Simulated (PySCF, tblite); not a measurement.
# ClH₁₀N₂O₄PSi₃, a small molecule taken as a stand-in for a surface group (Si site with back bonds N([SiH3])[SiH3], N, OP(=O)(O)O): infrared bands, NMR shifts, core binding energies and electronic excitations, part 2 of 2

tblite 0.8.0 and PySCF 2.14.0. Atoms count from 0, parts from 1.

## (5) Core holes by ΔSCF: SCAN, X2C

The job: settings as JSON, then the geometry in Å.

```
{"job": {"kind": "xps", "holes": 3}, "charge": 0, "multiplicity": 1}
Si    -0.249874    -0.651534     1.260439
N     -1.004808    -0.252504    -0.303977
Si    -1.675446    -1.620676    -1.192252
Si    -1.083367     1.364791    -1.059881
N     -0.006604    -2.342285     1.414113
O      1.258306     0.119861     1.198645
P      2.286352     1.065146     0.472406
O      3.606418     0.539772     0.171525
O      1.423169     1.488149    -0.855356
O      2.366224     2.387766     1.341585
Cl    -1.226863     0.025535     2.872080
H     -2.335188    -1.120174    -2.389286
H     -2.655492    -2.343843    -0.398015
H     -0.637367    -2.549832    -1.611469
H     -0.753184     2.425009    -0.131865
H     -0.474777     1.426907    -2.375066
H     -2.513179     1.560343    -1.327762
H      0.529837    -2.899889     0.769966
H     -0.311081    -2.917406     2.180324
H      1.852809     1.433557    -1.711566
H      1.604115     2.861308     1.675413
```

Method: delta-SCF UKS SCAN, pcX-2 on the ionised atom, pcseg-1 elsewhere, spin-free X2C.

The program printed:

```text
ground state, core basis on atom 0 (Si), 266 functions
  cycle   1  E = -2090.15621520  |g| = 1.36e+00
  cycle   2  E = -2089.37526643  |g| = 2.37e+00
  cycle   3  E = -2090.46342493  |g| = 4.80e-01
  cycle   4  E = -2090.50827373  |g| = 1.03e-01
  cycle   5  E = -2090.51006643  |g| = 3.41e-02
  cycle   6  E = -2090.51032788  |g| = 1.40e-02
  cycle   7  E = -2090.51036584  |g| = 4.94e-03
  cycle   8  E = -2090.51037444  |g| = 1.33e-03
  cycle   9  E = -2090.51037488  |g| = 4.21e-04
  E(ground) = -2090.62271115 Eh
hole in Si 2p of atom 0
  cycle   1  E = -2086.15489934  |g| = 1.26e+00
  cycle   2  E = -2085.26819701  |g| = 1.72e+00
  cycle   3  E = -2086.32031088  |g| = 5.91e-01
  cycle   4  E = -2086.46135223  |g| = 2.72e-01
  cycle   5  E = -2086.48034998  |g| = 1.49e-01
  cycle   6  E = -2086.48971450  |g| = 2.04e-02
  cycle   7  E = -2086.48989893  |g| = 9.12e-03
  cycle   8  E = -2086.48992826  |g| = 4.43e-03
  cycle   9  E = -2086.48993674  |g| = 1.46e-03
  cycle  10  E = -2086.48993815  |g| = 4.45e-04
  E(ion) = -2086.61065737 Eh   <S^2> = 0.7514   hole on atom = 1.003   binding energy = 109.174 eV
  2p3/2 = 109.006 eV   2p1/2 = 109.634 eV
ground state, core basis on atom 1 (N), 255 functions
  cycle   1  E = -2090.41359969  |g| = 7.55e-02
  cycle   2  E = -2090.41356288  |g| = 2.63e-02
  cycle   3  E = -2090.41347937  |g| = 3.31e-02
  cycle   4  E = -2090.41372591  |g| = 8.38e-03
  cycle   5  E = -2090.41374154  |g| = 1.39e-03
  cycle   6  E = -2090.41374361  |g| = 5.14e-04
  cycle   7  E = -2090.41374466  |g| = 1.09e-04
  E(ground) = -2090.56517194 Eh
hole in N 1s of atom 1
  cycle   1  E = -2074.83092785  |g| = 1.88e+00
  cycle   2  E = -2073.72852628  |g| = 2.31e+00
  cycle   3  E = -2075.46691461  |g| = 4.97e-01
  cycle   4  E = -2075.53239423  |g| = 2.90e-01
  cycle   5  E = -2075.56542725  |g| = 1.22e-01
  cycle   6  E = -2075.57034704  |g| = 4.85e-02
  cycle   7  E = -2075.57128941  |g| = 9.58e-03
  cycle   8  E = -2075.57131343  |g| = 6.07e-03
  cycle   9  E = -2075.57133053  |g| = 1.40e-03
  cycle  10  E = -2075.57132987  |g| = 1.04e-03
  cycle  11  E = -2075.57133120  |g| = 2.73e-04
  E(ion) = -2075.72026692 Eh   <S^2> = 0.7676   hole on atom = 1.000   binding energy = 403.950 eV
ground state, core basis on atom 4 (N), 255 functions
  cycle   1  E = -2090.41136692  |g| = 7.59e-02
  cycle   2  E = -2090.41114440  |g| = 4.19e-02
  cycle   3  E = -2090.41111979  |g| = 4.24e-02
  cycle   4  E = -2090.41152215  |g| = 6.65e-03
  cycle   5  E = -2090.41153662  |g| = 1.07e-03
  cycle   6  E = -2090.41153430  |g| = 2.86e-04
  E(ground) = -2090.56311784 Eh
hole in N 1s of atom 4
  cycle   1  E = -2074.81335784  |g| = 1.86e+00
  cycle   2  E = -2069.40582344  |g| = 3.21e+00
  cycle   3  E = -2075.04162007  |g| = 9.87e-01
  cycle   4  E = -2075.31824199  |g| = 7.13e-01
  cycle   5  E = -2075.48080963  |g| = 2.92e-01
  cycle   6  E = -2075.51513914  |g| = 8.26e-02
  cycle   7  E = -2075.51747942  |g| = 3.08e-02
  cycle   8  E = -2075.51783215  |g| = 9.83e-03
  cycle   9  E = -2075.51786839  |g| = 4.39e-03
  cycle  10  E = -2075.51787516  |g| = 1.34e-03
  cycle  11  E = -2075.51787404  |g| = 7.97e-04
  cycle  12  E = -2075.51787512  |g| = 3.25e-04
  E(ion) = -2075.66795502 Eh   <S^2> = 0.7639   hole on atom = 1.000   binding energy = 405.318 eV
```

It took 64 s on 1 thread of Intel Xeon Platinum 8488C, shared host; peak memory 1 GiB.

The holes in one table. −ε is the ground-state orbital energy:

```
       hole  stands for                   environment  ΔSCF (eV; 2p as the shell's mean)  −ε (eV)   ⟨S²⟩
Si2p on Si0         Si0  silicon bonded to Cl, 2 N, O                             109.22     98.6  0.751
  N1s on N1          N1       nitrogen bonded to 3 Si                             403.95    385.9  0.768
  N1s on N4          N4    nitrogen bonded to Si, 2 H                             405.32    386.3  0.764
```

With the spin-orbit splitting: Si0 2p3/2 109.01, 2p1/2 109.63 eV. The table gives each 2p level as the mean over the whole 2p shell (two parts 2p3/2, one part 2p1/2), which differs a little from the single hole in the log.

## (6) TDDFT and polarisability: B3LYP/def2-SVP

Same as in step 5 but for these lines:

```diff
@@ -1,2 +1,2 @@
-{"job": {"kind": "xps", "holes": 3}, "charge": 0, "multiplicity": 1}
+{"job": {"kind": "uv", "xc": "B3LYP", "basis": "def2-SVP", "nstates": 6, "ntriplets": 2, "ip": false}, "charge": 0, "multiplicity": 1}
 Si    -0.249874    -0.651534     1.260439
```

Level: TDDFT B3LYP/def2-SVP, vertical, gas phase, core orbitals frozen in the response.

The program printed:

```text
coarse grid: 20792 points
cycle   1  E = -2085.2809500253  dE =  1.873e+00  |g| = 1.474e+00  |ddm| = 4.880e+00
cycle   2  E = -2084.6328650824  dE =  6.481e-01  |g| = 2.310e+00  |ddm| = 3.175e+00
cycle   3  E = -2085.6631217717  dE = -1.030e+00  |g| = 4.018e-01  |ddm| = 2.262e+00
cycle   4  E = -2085.6933985160  dE = -3.028e-02  |g| = 9.089e-02  |ddm| = 3.774e-01
cycle   5  E = -2085.6947720929  dE = -1.374e-03  |g| = 2.276e-02  |ddm| = 7.780e-02
cycle   6  E = -2085.6948819920  dE = -1.099e-04  |g| = 8.474e-03  |ddm| = 3.300e-02
cycle   7  E = -2085.6948963965  dE = -1.440e-05  |g| = 2.425e-03  |ddm| = 8.730e-03
cycle   8  E = -2085.6948975980  dE = -1.202e-06  |g| = 5.614e-04  |ddm| = 2.555e-03
final grid: 179992 points
cycle   9  E = -2085.9619685010  dE = -2.699e-05  |g| = 5.192e-03  |ddm| = 2.050e-02
cycle  10  E = -2085.9619592800  dE =  9.221e-06  |g| = 8.382e-03  |ddm| = 1.199e-02
cycle  11  E = -2085.9619743833  dE = -1.510e-05  |g| = 8.259e-04  |ddm| = 7.481e-03
cycle  12  E = -2085.9619745133  dE = -1.299e-07  |g| = 2.658e-04  |ddm| = 8.667e-04
cycle  13  E = -2085.9619745266  dE = -1.337e-08  |g| = 8.158e-05  |ddm| = 2.774e-04
cycle  14  E = -2085.9619745280  dE = -1.349e-09  |g| = 2.804e-05  |ddm| = 9.946e-05
cycle  15  E = -2085.9619745281  dE = -1.419e-10  |g| = 9.251e-06  |ddm| = 3.019e-05
converged SCF energy = -2085.9619745281

Static polarisability (au): isotropic 110.769, principal 106.625 111.687 113.996

Singlet excitations
state   eV       nm        f      main configurations
  1   6.2704    197.7   0.00364   H->L 0.96
  2   6.9806    177.6   0.02139   H-1->L 0.94
  3   7.1155    174.2   0.00620   H->L+1 0.89
  4   7.2686    170.6   0.00273   H-2->L 0.88
  5   7.4066    167.4   0.00911   H-3->L 0.87
  6   7.4521    166.4   0.00757   H->L+2 0.93

Triplet excitations (Tamm-Dancoff, eV): 5.9398 6.6312
```

Wall time 67 s (1 thread of Intel Xeon Platinum 8488C, shared host); peak memory 1.2 GiB.

The orbitals next to the gap, with their largest atomic shares:

```
orbital     eV                         atoms
 HOMO−3  -8.20       O7 74 %, P6 9 %, O5 5 %
 HOMO−2  -8.08      O7 62 %, O8 10 %, P6 8 %
 HOMO−1  -7.83              N4 77 %, Si0 6 %
   HOMO  -7.28     N1 54 %, H16 8 %, Si3 7 %
   LUMO  -0.01  Si3 21 %, Si2 20 %, H20 10 %
 LUMO+1   0.66  H20 26 %, H19 14 %, Si2 12 %
 LUMO+2   1.08  H17 23 %, H18 16 %, Si2 12 %
```

With each of the 6 states as a Gaussian band of 0.4 eV half-width at 1/e, the curve within the window shown has maxima at 174 nm (ε 1,500) L/(mol cm). Beyond the last state computed it falls off for lack of states. The curve at chosen wavelengths:

nm, ε (L/mol/cm) and a bar:
```
      160        416 ########
      162        619 ############
      165        950 ###################
      167       1154 #######################
      169       1320 ###########################
      172       1471 ##############################
      174       1492 ##############################
      176       1445 #############################
      179       1261 #########################
      181       1086 ######################
      183        895 ##################
      186        628 ############
      188        484 #########
      190        375 #######
      192        298 ######
      195        227 ####
      197        197 ####
      199        174 ###
      202        144 ###
      204        123 ##
      206        103 ##
      209         74 #
      211         57 #
      213         42 
      216         26 
      218         18
```

Further results of this job:

```
           property  computed
  dipole moment (D)      2.41
polarisability (Å³)     16.41
 HOMO–LUMO gap (eV)      7.27
      −ε(HOMO) (eV)      7.28
```

## (7) Excited states and response: BHandHLYP/STO-3G

Same as in step 6 but for these lines:

```diff
@@ -1,2 +1,2 @@
-{"job": {"kind": "uv", "xc": "B3LYP", "basis": "def2-SVP", "nstates": 6, "ntriplets": 2, "ip": false}, "charge": 0, "multiplicity": 1}
+{"job": {"kind": "uv", "xc": "BHandHLYP", "basis": "STO-3G", "nstates": 1, "ntriplets": 4, "tda": true}, "charge": 0, "multiplicity": 1}
 Si    -0.249874    -0.651534     1.260439
```

Method: TDA BHandHLYP/STO-3G, vertical, gas phase, core orbitals frozen in the response.

The program printed:

```text
coarse grid: 20792 points
cycle   1  E = -2061.3930325438  dE =  1.757e+00  |g| = 1.101e+00  |ddm| = 5.868e+00
cycle   2  E = -2061.5363137969  dE = -1.433e-01  |g| = 1.009e+00  |ddm| = 3.118e+00
cycle   3  E = -2061.8106476146  dE = -2.743e-01  |g| = 2.693e-01  |ddm| = 1.783e+00
cycle   4  E = -2061.8341160352  dE = -2.347e-02  |g| = 4.037e-02  |ddm| = 4.765e-01
cycle   5  E = -2061.8346159995  dE = -5.000e-04  |g| = 1.827e-02  |ddm| = 8.937e-02
cycle   6  E = -2061.8347250819  dE = -1.091e-04  |g| = 2.717e-03  |ddm| = 2.991e-02
cycle   7  E = -2061.8347278726  dE = -2.791e-06  |g| = 1.071e-03  |ddm| = 6.004e-03
final grid: 179992 points
cycle   8  E = -2061.7392615892  dE = -5.060e-06  |g| = 1.370e-03  |ddm| = 8.459e-03
cycle   9  E = -2061.7392620381  dE = -4.489e-07  |g| = 8.872e-04  |ddm| = 3.746e-03
cycle  10  E = -2061.7392622972  dE = -2.591e-07  |g| = 1.679e-04  |ddm| = 1.549e-03
cycle  11  E = -2061.7392623061  dE = -8.929e-09  |g| = 5.956e-05  |ddm| = 3.325e-04
cycle  12  E = -2061.7392623076  dE = -1.415e-09  |g| = 2.072e-05  |ddm| = 1.496e-04
cycle  13  E = -2061.7392623077  dE = -1.464e-10  |g| = 6.132e-06  |ddm| = 4.495e-05
converged SCF energy = -2061.7392623077

Static polarisability (au): isotropic 62.752, principal 56.215 63.635 68.406

Singlet excitations
state   eV       nm        f      main configurations
  1   7.7128    160.8   0.01900   H->L 0.47, H-2->L 0.34

Triplet excitations (Tamm-Dancoff, eV): 6.6042 7.1076 7.1801 7.8146
```

Run time: 12 s. Hardware: 1 thread of Intel Xeon Platinum 8488C, shared host; peak memory 0.74 GiB.

In short: HOMO -5.21 eV, LUMO 5.33 eV; lowest singlet 7.71 eV.

## (8) Shielding tensors: BHandHLYP/6-31G in benzene

Same as in step 7 but for these lines:

```diff
@@ -1,2 +1,2 @@
-{"job": {"kind": "uv", "xc": "BHandHLYP", "basis": "STO-3G", "nstates": 1, "ntriplets": 4, "tda": true}, "charge": 0, "multiplicity": 1}
+{"job": {"kind": "nmr", "xc": "BHandHLYP", "basis": "6-31G", "pop": false, "solvent": "benzene", "scf": {"guess": "minao"}, "grid": 3}, "charge": 0, "multiplicity": 1}
 Si    -0.249874    -0.651534     1.260439
```

Method: GIAO BHandHLYP/6-31G NMR shielding, non-relativistic, IEF-PCM benzene.

The program printed:

```text
final grid: 277816 points
cycle   1  E = -2085.6409873736  dE =  2.407e+00  |g| = 1.206e+00  |ddm| = 4.665e+00
cycle   2  E = -2085.6155763066  dE =  2.541e-02  |g| = 1.312e+00  |ddm| = 2.633e+00
cycle   3  E = -2085.9480349669  dE = -3.325e-01  |g| = 1.982e-01  |ddm| = 1.427e+00
cycle   4  E = -2085.9551717638  dE = -7.137e-03  |g| = 5.171e-02  |ddm| = 2.042e-01
cycle   5  E = -2085.9556672649  dE = -4.955e-04  |g| = 9.427e-03  |ddm| = 5.440e-02
cycle   6  E = -2085.9556927252  dE = -2.546e-05  |g| = 3.037e-03  |ddm| = 1.806e-02
cycle   7  E = -2085.9556947681  dE = -2.043e-06  |g| = 1.175e-03  |ddm| = 3.958e-03
cycle   8  E = -2085.9556950816  dE = -3.135e-07  |g| = 2.487e-04  |ddm| = 1.390e-03
cycle   9  E = -2085.9556951019  dE = -2.036e-08  |g| = 6.339e-05  |ddm| = 4.667e-04
cycle  10  E = -2085.9556951030  dE = -1.066e-09  |g| = 4.232e-05  |ddm| = 1.264e-04
cycle  11  E = -2085.9556951034  dE = -3.665e-10  |g| = 7.584e-06  |ddm| = 4.294e-05
converged SCF energy = -2085.9556951034

GIAO shielding tensors (ppm)
atom      isotropic    diamagn.    paramagn.     s11        s22        s33       span
  0 Si     460.567     875.861    -415.294    428.858    469.760    483.083     54.225
  1 N      266.556     343.329     -76.773    230.342    258.332    310.994     80.652
  2 Si     484.841     879.590    -394.748    447.502    460.346    546.676     99.174
  3 Si     491.733     877.995    -386.262    452.863    468.897    553.439    100.576
  4 N      243.335     326.085     -82.750    221.606    237.501    270.897     49.292
  5 O      225.752     418.882    -193.130    188.472    217.017    271.767     83.295
  6 P      418.583     959.621    -541.037    317.424    353.110    585.216    267.792
  7 O      219.617     394.235    -174.618    209.403    221.954    227.493     18.091
  8 O      217.738     405.788    -188.050    167.154    183.643    302.418    135.264
  9 O      251.020     398.711    -147.692    204.679    233.040    315.341    110.662
 10 Cl     951.471    1149.169    -197.698    874.159    921.673   1058.581    184.422
 11 H       29.098      29.860      -0.762     24.122     27.575     35.596     11.473
 12 H       28.936      29.586      -0.649     23.983     27.074     35.752     11.768
 13 H       29.111      30.507      -1.396     24.212     27.292     35.829     11.616
 14 H       29.103      30.810      -1.706     25.076     28.815     33.419      8.343
 15 H       29.199      31.082      -1.883     24.438     28.017     35.141     10.703
 16 H       28.879      30.346      -1.467     23.835     26.665     36.137     12.302
 17 H       31.974      31.690       0.284     24.227     27.762     43.932     19.705
 18 H       31.867      29.659       2.208     24.273     26.520     44.807     20.533
 19 H       29.816      32.336      -2.520     22.495     25.009     41.943     19.448
 20 H       29.026      29.313      -0.287     20.735     25.188     41.156     20.421
```

Run time: 45 s. Hardware: 1 thread of Intel Xeon Platinum 8488C, shared host; peak memory 1.4 GiB.

In short: σ Si0 460.6, Si2 484.8, Si3 491.7, N4 243.3, H16 28.88, H12 28.94 ppm.

## (9) Run by run: NMR shifts

Isotropic shieldings (ppm) of some atoms, chosen among heavy atoms and hydrogens apart, with basis size and wall time:

```
                       run    H11    H14    Si0    Si2    Si3     P6  Cl10  functions  time
             PBE0/pcSseg-1  27.14  27.15  396.1  402.0  409.0  353.6   893        272  99 s
BHandHLYP/6-31G in benzene  29.10  29.10  460.6  484.8  491.7  418.6   951        139  45 s
```

## (10) Comparing the runs: electronic excitations

Excitations and ground-state properties, with basis size and wall time:

```
             run  lowest singlet (eV)  brightest (eV)      f  gap (eV)  α (Å³)  μ (D)  functions  time
  B3LYP/def2-SVP                 6.27            6.98  0.021      7.27   16.41   2.41        224  67 s
BHandHLYP/STO-3G                 7.71            7.71  0.019     10.54    9.30   2.36         85  12 s
```

## (11) What came out

The summary covers parts 1 to 2.

| quantity | value |
| --- | --- |
| strongest single infrared mode (GFN1-xTB) | 818 cm⁻¹ |
| shieldings of H (PBE0/pcSseg-1) | H12 27.0, H16 27.1, H11 27.1, H14 27.2, H13 27.3, H15 27.4, H20 27.8, H19 28.0 ppm and more |
| surface potential, least and greatest | -2.04 V and 2.70 V |
| N1s binding energies, SCAN/pcX-2 | N4 405.32, N1 403.95 eV |
| Si2p binding energies, SCAN/pcX-2 (standing for 1 of 3 atoms) | Si0 109.22 eV |
| lowest singlet (B3LYP/def2-SVP) | 6.27 eV (198 nm), f = 0.004 |
| brightest single state of those computed | state 2, 6.98 eV, f = 0.021 |
| lowest triplet | 5.94 eV |
| range of the shielding of Si2 | 402.0 to 484.8 ppm |
| range of the lowest singlet | 6.27 to 7.71 eV |

No mode is imaginary at GFN1-xTB; the softest lies at 30 cm⁻¹. At PBE0/pcSseg-1: The widest tensor belongs to P6: span 281 ppm, with a paramagnetic part of -612 ppm. The N1s levels kept as sound span 1.37 eV, from N1 (nitrogen bonded to 3 Si) up to N4 (nitrogen bonded to Si, 2 H). The first singlet state (HOMO→LUMO 0.96) lies at 6.27 eV and is weak; of the 6 states computed, the strongest absorption comes from state 2 at 6.98 eV. The lowest triplet lies 0.33 eV below the lowest singlet (triplets in Tamm-Dancoff, singlets in full TDDFT). The basis of B3LYP/def2-SVP has no diffuse functions, so Rydberg states are missing and the high states are unreliable. Across the 2 runs the shielding of Si2 moves most, between 402.0 (PBE0/pcSseg-1) and 484.8 ppm (BHandHLYP/6-31G in benzene). The lowest singlet runs from 6.27 eV (B3LYP/def2-SVP) to 7.71 eV (BHandHLYP/STO-3G), while the orbital gap spans 7.27 to 10.54 eV. A minimal basis can't describe excited states, so its value is no measure of the functional. The lowest state need not be the same one in every run. The runs solved for a few states only, so the brightest column depends on that window. A capped cluster stands for the solid here, so long-range fields and strain are missing, and bands or shifts of the capping hydrogens have no counterpart in it.
